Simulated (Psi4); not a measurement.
**InNH3Cl (SMILES [NH2][InH][Cl]): SVWN5/def2-SVPD (core potential)**

What is the vertical singlet–triplet gap of InNH3Cl at SVWN5/def2-SVPD (core potential)? 

Program for the calculation: Psi4 1.11.

2 further runs of the same task are left out: 2 set aside as unsound or not needed.

**1. Starting point**

InNH3Cl: 6 atoms, total charge 0, spin state singlet. SMILES: `[NH2][InH][Cl]`. Geometry: relaxed at PBE0-D4/def2-TZVP.

Bond lengths: N1–In2 1.995 Å, In2–Cl3 2.339 Å, N1–H4 1.007 Å, N1–H5 1.008 Å, In2–H6 1.693 Å. Angles: N1–In2–Cl3 109.2°, N1–In2–H6 131.5°, Cl3–In2–H6 119.1°, In2–N1–H4 121.6°, In2–N1–H5 118.5°, H4–N1–H5 111.0°.

**2. Energy and forces at SVWN5/def2-SVPD (core potential)**

clh3inn.inp reads:

```
memory 2200 MB

molecule {
  N
  In 1 1.995092
  Cl 2 2.338841 1 109.21054
  H 1 1.007319 2 121.55473 3 -161.39576
  H 1 1.008088 4 110.99422 2 -146.64709
  H 2 1.693091 1 131.52947 4 23.85832
  symmetry c1
  no_reorient
  no_com
}

set {
  basis                def2-SVPD
  reference            rks
  puream               true
  e_convergence        1e-09
  d_convergence        1e-08
  scf_type             pk
  dft_radial_points    99
  dft_spherical_points 590
}

result, w = gradient("scf", dft_functional={"name": "SVWN5", "x_functionals": {"LDA_X": {}}, "c_functionals": {"LDA_C_VWN": {}}}, return_wfn=True)
oeprop(w, "DIPOLE", "LOWDIN_CHARGES", "QUADRUPOLE")
print_variables()
```

Run with:

```bash
$ psi4 clh3inn.inp clh3inn.out -n 1
```

clh3inn.out:

```text
[...]
    !!!  WARNING: ECP capability is in beta. Please check occupations closely.  !!!
[...]
  Running in c1 symmetry.
[...]
  Nuclear repulsion =  168.696253894361064
[...]
  Multiplicity = 1
[...]
  Nalpha       = 24
  Nbeta        = 24
[...]
    Number of basis functions: 103
[...]
   @RKS iter   1:  -703.92292039069423   -3.92002e-01   1.04960e-02 DIIS/ADIIS
[...]
   @RKS iter  13:  -704.49717902797909   -6.59384e-12   5.24310e-09 DIIS
[...]
    Orbital Energies [Eh]
    ---------------------
    Doubly Occupied:
       1A   -100.259846     2A    -13.867258     3A     -9.119436
       4A     -6.983044     5A     -6.977175     6A     -6.976217
       7A     -4.492410     8A     -2.940528     9A     -2.934926
      10A     -2.931758    11A     -0.771979    12A     -0.744940
      13A     -0.716637    14A     -0.712258    15A     -0.709906
      16A     -0.697712    17A     -0.679883    18A     -0.442265
      19A     -0.420729    20A     -0.328091    21A     -0.304154
      22A     -0.278075    23A     -0.265654    24A     -0.237557
[...]
  @RKS Final Energy:  -704.49717902797909
   => Energetics <=
    Nuclear Repulsion Energy =            168.6962538943610639
    One-Electron Energy =               -1382.2980115466859843
    Two-Electron Energy =                 559.7496382358235678
    DFT Exchange-Correlation Energy =     -50.6450596114776843
    Empirical Dispersion Energy =           0.0000000000000000
    VV10 Nonlocal Energy =                  0.0000000000000000
    Total Energy =                       -704.4971790279790866
[...]
  -Total Gradient:
     Atom            X                  Y                   Z
    ------   -----------------  -----------------  -----------------
       1        0.003484710730     0.000316842415    -0.010228335641
       2        0.000390380793    -0.005676251721    -0.000734640724
       3        0.000056028798     0.004629781303    -0.001236953772
       4       -0.002131466736    -0.011940529752     0.006458521610
       5       -0.001940881934     0.012420088198     0.006012749847
       6        0.000122469444     0.000254523172    -0.000275835780
[...]
 Multipole Moments:
 ------------------------------------------------------------------------------------
     Multipole            Electronic (a.u.)      Nuclear  (a.u.)        Total (a.u.)
 ------------------------------------------------------------------------------------
 L = 1.  Multiply by 2.5417464519 to convert [e a0] to [Debye]
 Dipole X            :         -0.3075281            0.5619630            0.2544349
 Dipole Y            :         28.4013426          -27.3284358            1.0729068
 Dipole Z            :          5.7599595           -6.3118145           -0.5518551
 Magnitude           :                                                    1.2330491
 L = 2.  Multiply by 1.3450342976 to convert [e a0^2] to [Debye ang]
 Quadrupole XX       :        -32.3914985            0.5526544          -31.8388442
 Quadrupole XY       :          0.0152174            0.2948600            0.3100774
[...]
```

It took 12 s on 1 thread of Intel Xeon 6975P-C (Granite Rapids), shared host; peak memory 0.65 GiB.

**3. The triplet: the energy at USVWN5/def2-SVPD (core potential)**

calc.in reads:

```
memory 2200 mb

molecule system {
  0 3
  N     -1.020800     0.188100    -0.504100
  In     0.792100     0.148600     0.327900
  Cl     0.990800    -1.771000     1.649200
  H     -1.219400     0.761400    -1.308200
  H     -1.558200    -0.664500    -0.526800
  H      2.057500     1.273400     0.315800
  symmetry c1
  no_reorient
  no_com
}

set basis def2-SVPD
set reference uks
set puream true
set e_convergence 1e-09
set d_convergence 1e-08
set scf_type pk
set dft_radial_points 99
set dft_spherical_points 590
set maxiter 100

result, w = energy("scf", dft_functional={"name": "SVWN5", "x_functionals": {"LDA_X": {}}, "c_functionals": {"LDA_C_VWN": {}}}, return_wfn=True)
```

Run with:

```bash
$ psi4 calc.in calc.out -n 1
```

calc.out:

```text
[...]
    !!!  WARNING: ECP capability is in beta. Please check occupations closely.  !!!
[...]
  Running in c1 symmetry.
[...]
  Nuclear repulsion =  168.696243349093237
[...]
  Multiplicity = 3
[...]
  Nalpha       = 25
  Nbeta        = 23
[...]
    Number of basis functions: 103
[...]
   @UKS iter   1:  -703.51580486974342   -3.38355e-02   1.15311e-02 ADIIS/DIIS
[...]
   @UKS iter  23:  -704.32715456766891   -3.86535e-12   5.54823e-09 DIIS
[...]
   @S^2 Observed:                2.003132358E+00
[...]
    Orbital Energies [Eh]
    ---------------------
    Alpha Occupied:
       1A   -100.283060     2A    -13.942814     3A     -9.143137
       4A     -7.005389     5A     -7.003763     6A     -6.999245
       7A     -4.480837     8A     -2.925843     9A     -2.924087
      10A     -2.922720    11A     -0.835674    12A     -0.756201
      13A     -0.708541    14A     -0.701650    15A     -0.700667
      16A     -0.698694    17A     -0.685872    18A     -0.504723
      19A     -0.447734    20A     -0.355687    21A     -0.329564
      22A     -0.314143    23A     -0.298823    24A     -0.288532
      25A     -0.092301
    Alpha Virtual:
[...]
  @UKS Final Energy:  -704.32715456766891
   => Energetics <=
    Nuclear Repulsion Energy =            168.6962433490932369
    One-Electron Energy =               -1381.4719140911643080
    Two-Electron Energy =                 559.0556771627806256
    DFT Exchange-Correlation Energy =     -50.6071609883785243
    Empirical Dispersion Energy =           0.0000000000000000
    VV10 Nonlocal Energy =                  0.0000000000000000
    Total Energy =                       -704.3271545676689129
[...]
 Multipole Moments:
 ------------------------------------------------------------------------------------
     Multipole            Electronic (a.u.)      Nuclear  (a.u.)        Total (a.u.)
 ------------------------------------------------------------------------------------
 L = 1.  Multiply by 2.5417464519 to convert [e a0] to [Debye]
 Dipole X            :        -49.5301646           48.3996655           -1.1304990
 Dipole Y            :         46.6986403          -45.9192110            0.7794293
 Dipole Z            :        -56.8445664           56.4544342           -0.3901322
 Magnitude           :                                                    1.4274947
[...]
```

Run time: 20 s. Hardware: 1 thread of Intel Xeon 6975P-C (Granite Rapids), shared host; peak memory 0.65 GiB.

**4. Outcome**

At SVWN5/def2-SVPD (core potential):

```
                                        quantity          value
                           singlet: total energy  -704.49718 Eh
                          singlet: dipole moment         3.13 D
                            singlet: HOMO energy       -6.46 eV
                            singlet: LUMO energy       -2.27 eV
                          singlet: HOMO–LUMO gap        4.19 eV
               singlet: largest force on an atom     0.717 eV/Å
                           triplet: total energy  -704.32715 Eh
                          triplet: dipole moment         3.63 D
     triplet: HOMO energy (highest over α and β)       -2.51 eV
                                   triplet: ⟨S²⟩          2.003
vertical energy of the triplet above the singlet       4.627 eV
```

At this shape the triplet lies 4.63 eV (446 kJ/mol) above the singlet. The largest force (singlet) is 0.72 eV/Å: the shape isn't a stationary point for this species at this level.
